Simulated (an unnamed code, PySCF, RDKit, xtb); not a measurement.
# C2BeFK: from the formula to a structure, part 2 of 2

Task: start from the formula C2BeFK, draw up candidate structures, narrow them down in stages, and characterise the one that lies lowest at 298.15 K.

xtb, the unnamed code and PySCF; isolated molecules.

## 12. Frequencies after a tight-binding relaxation (GFN2-xTB)

File start.xyz:

```xyz
5
c168a
C     -0.802772    -1.306333     2.140911
C     -0.243627    -1.539543     1.043263
Be    -1.337360    -1.006953     3.629694
F     -1.866068    -0.748559     4.884016
K     -2.062282    -1.696185    -0.681206
```

The run is started by

```console
$ xtb start.xyz --gfn 2 --ohess tight
```

The log of the run, shortened:

```text
* xtb version 6.7.1
[...]
          :  # basis functions                  20          :
[...]
          :  # electrons                        18          :
[...]
          :  Hamiltonian                  GFN2-xTB          :
[...]
          :  net charge                          0          :
          :  unpaired electrons                  0          :
[...]
   *** convergence criteria satisfied after 35 iterations ***
[...]
   *** GEOMETRY OPTIMIZATION CONVERGED AFTER 20 ITERATIONS ***
[...]
   *** convergence criteria satisfied after 3 iterations ***
[...]
         ::                     SUMMARY                     ::
         :::::::::::::::::::::::::::::::::::::::::::::::::::::
         :: total energy              -9.863505847117 Eh    ::
         :: gradient norm              0.000405894592 Eh/a0 ::
         :: HOMO-LUMO gap              2.095104404100 eV    ::
         ::.................................................::
         :: SCC energy                -9.998179348061 Eh    ::
         :: -> isotropic ES            0.023382250067 Eh    ::
         :: -> anisotropic ES          0.012761604859 Eh    ::
         :: -> anisotropic XC         -0.002793618177 Eh    ::
         :: -> dispersion             -0.001953941914 Eh    ::
         :: repulsion energy           0.134673500944 Eh    ::
         :: add. restraining           0.000000000000 Eh    ::
         :: total charge               0.000000000000 e     ::
         :::::::::::::::::::::::::::::::::::::::::::::::::::::
[...]
         9        2.0000           -0.3070989              -8.3566 (HOMO)
        10                         -0.2301049              -6.2615 (LUMO)
[...]
     #   Z          covCN         q      C6AA      α(0)
     1   6 C        2.565    -0.294    36.210     9.837
     2   6 C        1.729    -0.272    39.642    10.188
     3   4 Be       1.890     0.548    13.311     8.436
     4   9 F        0.668    -0.488    14.710     4.527
     5  19 K        1.867     0.506   156.858    39.681
[...]
          | TOTAL ENERGY               -9.863505847089 Eh   |
          | TOTAL ENTHALPY             -9.844684423097 Eh   |
          | TOTAL FREE ENERGY          -9.883776908939 Eh   |
          | GRADIENT NORM               0.000405572497 Eh/α |
[...]
```

## 13. Electronic excitations (TD-B3LYP/def2-SVPD)

An in-house driver calls PySCF's response routines at TD-B3LYP/def2-SVPD; it has no typed input.

The log of the run:

```text
coarse grid: 6736 points
cycle   1  E = -790.4294050243  dE =  2.210e-01  |g| = 7.085e-01  |ddm| = 5.940e+00
cycle   2  E = -790.0970414112  dE =  3.324e-01  |g| = 1.338e+00  |ddm| = 2.913e+00
cycle   3  E = -790.5452474091  dE = -4.482e-01  |g| = 2.167e-01  |ddm| = 1.971e+00
cycle   4  E = -790.5564007615  dE = -1.115e-02  |g| = 9.209e-02  |ddm| = 3.527e-01
cycle   5  E = -790.5586306458  dE = -2.230e-03  |g| = 1.282e-02  |ddm| = 1.233e-01
cycle   6  E = -790.5586779966  dE = -4.735e-05  |g| = 3.648e-03  |ddm| = 2.218e-02
cycle   7  E = -790.5586807980  dE = -2.801e-06  |g| = 4.474e-04  |ddm| = 5.338e-03
final grid: 57728 points
cycle   8  E = -790.5716314471  dE = -5.183e-05  |g| = 3.246e-03  |ddm| = 1.582e-01
cycle   9  E = -790.5716291951  dE =  2.252e-06  |g| = 4.814e-03  |ddm| = 1.428e-02
cycle  10  E = -790.5716338064  dE = -4.611e-06  |g| = 3.595e-04  |ddm| = 7.144e-03
cycle  11  E = -790.5716338092  dE = -2.763e-09  |g| = 3.041e-04  |ddm| = 1.068e-03
cycle  12  E = -790.5716338341  dE = -2.487e-08  |g| = 1.196e-04  |ddm| = 4.844e-04
cycle  13  E = -790.5716338374  dE = -3.336e-09  |g| = 4.225e-05  |ddm| = 1.732e-04
cycle  14  E = -790.5716338379  dE = -4.645e-10  |g| = 2.342e-06  |ddm| = 5.747e-05
converged SCF energy = -790.5716338379

Static polarisability (au): isotropic 57.466, principal 42.533 50.516 79.350

Singlet excitations
state   eV       nm        f      main configurations
  1   3.6292    341.6   0.00624   H-1->L 0.99
  2   3.6438    340.3   0.00417   H->L 0.99
  3   3.9546    313.5   0.10376   H-2->L 0.99
  4   4.7552    260.7   0.00751   H-1->L+1 0.65, H-1->L+6 0.13, H-1->L+3 0.10
  5   4.9191    252.0   0.01430   H->L+1 0.82, H-1->L+5 0.10
  6   5.0440    245.8   0.01022   H->L+2 0.89
  7   5.0489    245.6   0.01814   H-2->L+1 0.50, H-1->L+5 0.15, H-1->L+2 0.15
  8   5.1187    242.2   0.02621   H-1->L+2 0.80, H-2->L+1 0.17

Triplet excitations (Tamm-Dancoff, eV): 3.5532 3.6063 3.7874
```

The roots found:

| excited state | energy (eV) | strength |
| --- | --- | --- |
| 1 | 3.629 | 0.0062 |
| 2 | 3.644 | 0.0042 |
| 3 | 3.955 | 0.1038 |
| 4 | 4.755 | 0.0075 |
| 5 | 4.919 | 0.0143 |
| 6 | 5.044 | 0.0102 |
| 7 | 5.049 | 0.0181 |
| 8 | 5.119 | 0.0262 |

## 14. NMR shieldings (GIAO PBE0/pcSseg-1)

An in-house driver calls PySCF's response routines at GIAO PBE0/pcSseg-1; it has no typed input.

The log of the run:

```text
coarse grid: 6736 points
cycle   1  E = -790.1523202898  dE =  2.197e-01  |g| = 7.139e-01  |ddm| = 2.204e+00
cycle   2  E = -789.9933781158  dE =  1.589e-01  |g| = 1.128e+00  |ddm| = 1.496e+00
cycle   3  E = -790.2657117693  dE = -2.723e-01  |g| = 1.526e-01  |ddm| = 9.084e-01
cycle   4  E = -790.2708229360  dE = -5.111e-03  |g| = 7.138e-02  |ddm| = 1.530e-01
cycle   5  E = -790.2721298465  dE = -1.307e-03  |g| = 8.572e-03  |ddm| = 4.899e-02
cycle   6  E = -790.2721417264  dE = -1.188e-05  |g| = 3.339e-03  |ddm| = 8.791e-03
cycle   7  E = -790.2721449754  dE = -3.249e-06  |g| = 5.031e-04  |ddm| = 3.612e-03
final grid: 57728 points
cycle   8  E = -790.2828430230  dE = -5.252e-05  |g| = 6.240e-03  |ddm| = 2.044e-02
cycle   9  E = -790.2828370461  dE =  5.977e-06  |g| = 8.116e-03  |ddm| = 1.098e-02
cycle  10  E = -790.2828508506  dE = -1.380e-05  |g| = 1.439e-03  |ddm| = 6.262e-03
cycle  11  E = -790.2828512735  dE = -4.229e-07  |g| = 5.887e-04  |ddm| = 1.285e-03
cycle  12  E = -790.2828513596  dE = -8.606e-08  |g| = 1.357e-04  |ddm| = 4.574e-04
cycle  13  E = -790.2828513634  dE = -3.799e-09  |g| = 4.121e-05  |ddm| = 1.300e-04
cycle  14  E = -790.2828513638  dE = -4.136e-10  |g| = 4.763e-06  |ddm| = 3.412e-05
converged SCF energy = -790.2828513638

GIAO shielding tensors (ppm)
atom      isotropic    diamagn.    paramagn.     s11        s22        s33       span
  0 C       64.174     261.068    -196.894    -38.276    -28.056    258.854    297.131
  1 C      -28.896     258.067    -286.963   -201.563   -165.023    279.898    481.461
  2 Be     108.212     148.055     -39.844     80.595     80.893    163.147     82.551
  3 F      345.487     473.959    -128.472    276.091    276.532    483.838    207.747
  4 K     1215.574    1327.361    -111.787   1157.224   1173.535   1315.964    158.741
```

Isotropic shieldings (absolute, not shifts):

| atoms | shielding (ppm) |
| --- | --- |
| C1 | 64.2 |
| C2 | -28.9 |
| Be3 | 108.2 |
| F4 | 345.5 |
| K5 | 1215.6 |

## 15. The cation at the same geometry (PBE0/def2-TZVPD)

File input.yaml:

```yaml
crystal:
  periodic: [false, false, false]
  atoms:
    - {symbol: C, position_ang: [-0.802772, -1.306333, 2.140911]}
    - {symbol: C, position_ang: [-0.243627, -1.539543, 1.043263]}
    - {symbol: Be, position_ang: [-1.337360, -1.006953, 3.629694]}
    - {symbol: F, position_ang: [-1.866068, -0.748559, 4.884016]}
    - {symbol: K, position_ang: [-2.062282, -1.696185, -0.681206]}
basis:
  gaussian: {orbitals: def2-TZVPD}
total_charge: 1
magnetization: {spin_polarized: true, initial_magnetization: 1}
hamiltonian: {xc: pbe0}
```

The run is started by

```console
$ dft run input.yaml --threads 1 --pin off --max-ram 2610MiB --events-out events.jsonl --progress --plain --runs-dir runs
```

The log of the run:

```text
Warning: RAYON_NUM_THREADS=1 ignored (pool sized by the plan → 1); use --threads N
[... 2 set-up lines as earlier in the session ...]
  parameter a = 0.25
  parameter kappa = 0.804
  parameter beta = 0.06672455060314922
  exchange = (1 - a)*pbe_x(kappa = kappa, mu = beta*pi^2/3) + a*exact_x
  correlation = pbe_c(beta = beta)
1077 factors; their error is unknown
mean field evaluation 1: about -21485.5844 eV, gradient 6.6e1 eV
mean field evaluation 2: about -21421.6707 eV, gradient 1.3e2 eV
mean field evaluation 4: about -21500.2415 eV, gradient 1.1e1 eV
mean field evaluation 8: about -21500.8074 eV, gradient 2.6e-1 eV
mean field evaluation 16: about -21500.9223 eV, gradient 3.7e-2 eV
mean field evaluation 32: about -21500.9225 eV, gradient 6.1e-5 eV
mean field -21500.92249250 eV, -790.1443277507 hartree, gradient 5.5e-6 eV, S^2 0.770637; 4 other end points of the search recorded, 0 dependent functions left out
reference -21500.92254257 eV, -790.1443295909 hartree; 22, 21 occupied and 150, 151 virtual orbitals, 1077 factors
Total energy: -21500.92254257 eV, -790.1443295909 hartree
```

Run time: 77 s. Hardware: 1 thread of Intel Xeon at 2.50GHz (Skylake/Cascade Lake), shared host; peak memory 0.61 GiB.

Difference from the parent: 8.19 eV.

## 16. The anion at the same geometry (PBE0/def2-TZVPD)

File input.yaml:

```yaml
basis:
  gaussian:
    orbitals: def2-TZVPD
crystal:
  periodic: [false, false, false]
  atoms:
    - symbol: C
      position_ang: [-0.802772, -1.306333, 2.140911]
    - symbol: C
      position_ang: [-0.243627, -1.539543, 1.043263]
    - symbol: Be
      position_ang: [-1.337360, -1.006953, 3.629694]
    - symbol: F
      position_ang: [-1.866068, -0.748559, 4.884016]
    - symbol: K
      position_ang: [-2.062282, -1.696185, -0.681206]
hamiltonian:
  xc: pbe0
scf:
  lower_state_search: "off"
total_charge: -1
magnetization:
  spin_polarized: true
  initial_magnetization: 1
```

The run is started by

```console
$ dft run input.yaml --threads 1 --pin off --max-ram 2610MiB --events-out events.jsonl --progress --plain --runs-dir runs
```

The log of the run, shortened:

```text
Warning: RAYON_NUM_THREADS=1 ignored (pool sized by the plan → 1); use --threads N
[... 2 set-up lines as earlier in the session ...]
[...]
1077 factors; their error is unknown
[...]
mean field -21509.70444544 eV, -790.4670585685 hartree, gradient 6.7e-6 eV, S^2 0.750042; 0 other end points of the search recorded, 0 dependent functions left out
reference -21509.70449524 eV, -790.4670603985 hartree; 23, 22 occupied and 149, 150 virtual orbitals, 1077 factors
Total energy: -21509.70449524 eV, -790.4670603985 hartree
Checks for a lower state left out: stability, starts, cluster_reference, orbital_swaps, neighbouring_geometries, increment
```

Run time: 15 s. Hardware: 1 thread of Intel Xeon at 2.50GHz (Skylake/Cascade Lake), shared host.

Parent less the species with the added electron: 0.59 eV.

## 17. The triplet at the same geometry (PBE0/def2-TZVPD)

File input.yaml:

```yaml
crystal:
  periodic: [false, false, false]
  atoms:
    - symbol: C
      position_ang: [-0.802772, -1.306333, 2.140911]
    - symbol: C
      position_ang: [-0.243627, -1.539543, 1.043263]
    - symbol: Be
      position_ang: [-1.337360, -1.006953, 3.629694]
    - symbol: F
      position_ang: [-1.866068, -0.748559, 4.884016]
    - symbol: K
      position_ang: [-2.062282, -1.696185, -0.681206]
basis:
  gaussian: {orbitals: def2-TZVPD}
magnetization: {spin_polarized: true, initial_magnetization: 2}
hamiltonian: {xc: pbe0}
```

The run is started by

```console
$ dft run input.yaml --threads 1 --pin off --max-ram 2610MiB --events-out events.jsonl --progress --plain --runs-dir runs
```

The log of the run, shortened:

```text
Warning: RAYON_NUM_THREADS=1 ignored (pool sized by the plan → 1); use --threads N
[... 7 set-up lines as earlier in the session ...]
1077 factors; their error is unknown
mean field evaluation 1: about -21495.0052 eV, gradient 4.5e1 eV
mean field evaluation 2: about -21459.9834 eV, gradient 7.9e1 eV
mean field evaluation 4: about -21503.9992 eV, gradient 1.3e1 eV
mean field evaluation 8: about -21504.8587 eV, gradient 3.2e-1 eV
mean field evaluation 16: about -21504.9881 eV, gradient 6.1e-1 eV
mean field evaluation 32: about -21504.9770 eV, gradient 1.2e0 eV
mean field evaluation 64: about -21504.9061 eV, gradient 1.8e-6 eV
mean field -21504.99074581 eV, -790.2938333022 hartree, gradient 8.8e-6 eV, S^2 2.011194; 8 other end points of the search recorded, 0 dependent functions left out
reference -21504.99079852 eV, -790.2938352393 hartree; 23, 21 occupied and 149, 151 virtual orbitals, 1077 factors
Total energy: -21504.99079852 eV, -790.2938352393 hartree
```

It took 3.2 min on 1 thread of Intel Xeon at 2.50GHz (Skylake/Cascade Lake), shared host; peak memory 0.64 GiB.

It lies 4.12 eV above the singlet.

## 18. Stability of the closed-shell solution (PBE0/def2-SVP)

File calc.py:

```python
# [F][Be][C]1=[C+][K-]1
from pyscf import gto, dft

molecule = gto.M(
    atom='''
C   -0.802772  -1.306333   2.140911
C   -0.243627  -1.539543   1.043263
Be  -1.337360  -1.006953   3.629694
F   -1.866068  -0.748559   4.884016
K   -2.062282  -1.696185  -0.681206
''',
    basis='def2-svp',
    max_memory=1860,
    charge=0,
    spin=0,
    verbose=3,
)

ks = dft.RKS(molecule, xc='pbe0')
ks = ks.density_fit(auxbasis='def2-universal-jkfit')
ks.max_cycle = 100
ks.grids.level = 3
ks.kernel()
if not ks.converged:
    ks = ks.newton().run(ks.mo_coeff, ks.mo_occ)

etot = ks.e_tot
print('Final energy', etot)
mo_i, mo_e, stable_i, stable_e = ks.stability(internal=True, external=True, return_status=True)
print('stable: internal', stable_i, 'external', stable_e)
```

The run is started by

```console
$ OMP_NUM_THREADS=1 python calc.py
```

The log of the run:

```text
converged SCF energy = -790.138494005042
Final energy -790.1384940050424
<class 'pyscf.df.df_jk.DFRKS'> wavefunction is stable in the internal stability analysis
<class 'pyscf.df.df_jk.DFRKS'> wavefunction is stable in the real -> complex stability analysis
<class 'pyscf.df.df_jk.DFRKS'> wavefunction is stable in the RHF/RKS -> UHF/UKS stability analysis
stable: internal True external True
```

## 19. Results

The summary covers parts 1 to 2.

| quantity | value |
| --- | --- |
| lowest structure found | [F][Be][C]1[C][K]1 ‡, singlet, Cs |
| funnel | 21 starts, 14 minima at GFN2-xTB, 6 screening runs, 4 relaxed, 1 ranked |
| harmonic wavenumbers, lowest and highest (B3LYP/6-31G*) | 40 and 2040 cm⁻¹ |
| rotational constants, same geometry | 0.4388, 0.03615, 0.0334 cm⁻¹ |
| dipole moment (PBE0/def2-TZVPD) | 10.18 D |
| HOMO energy (PBE0/def2-TZVPD) | -6.18 eV |
| LUMO energy (PBE0/def2-TZVPD) | -1.31 eV |
| HOMO–LUMO gap (PBE0/def2-TZVPD) | 4.87 eV |
| lowest excitation (TD-B3LYP/def2-SVPD) | 3.63 eV (f = 0.006) |
| strongest of the states computed, same level | 3.95 eV (f = 0.104) |
| lowest triplet excitation, same level, Tamm-Dancoff | 3.55 eV |
| vertical ionisation energy | 8.19 eV |
| vertical electron affinity | 0.59 eV |
| vertical triplet less singlet | +4.12 eV |

**Reading.** `[F][Be][C]1[C][K]1` ‡ comes out lowest. Only this structure reached the final ranking, so no rival was compared at the last level. 3 minima inside the window were never screened. The search is not exhaustive (a finite list of starts, one conformer a finalist), so a lower isomer can't be ruled out. Bonds to the alkali or alkaline-earth atom are largely ionic, and its place along soft bends is ill-defined.

‡ marks the bonded skeleton alone, with all bonds drawn single: no Lewis structure was assigned that passes a check against the bond lengths.
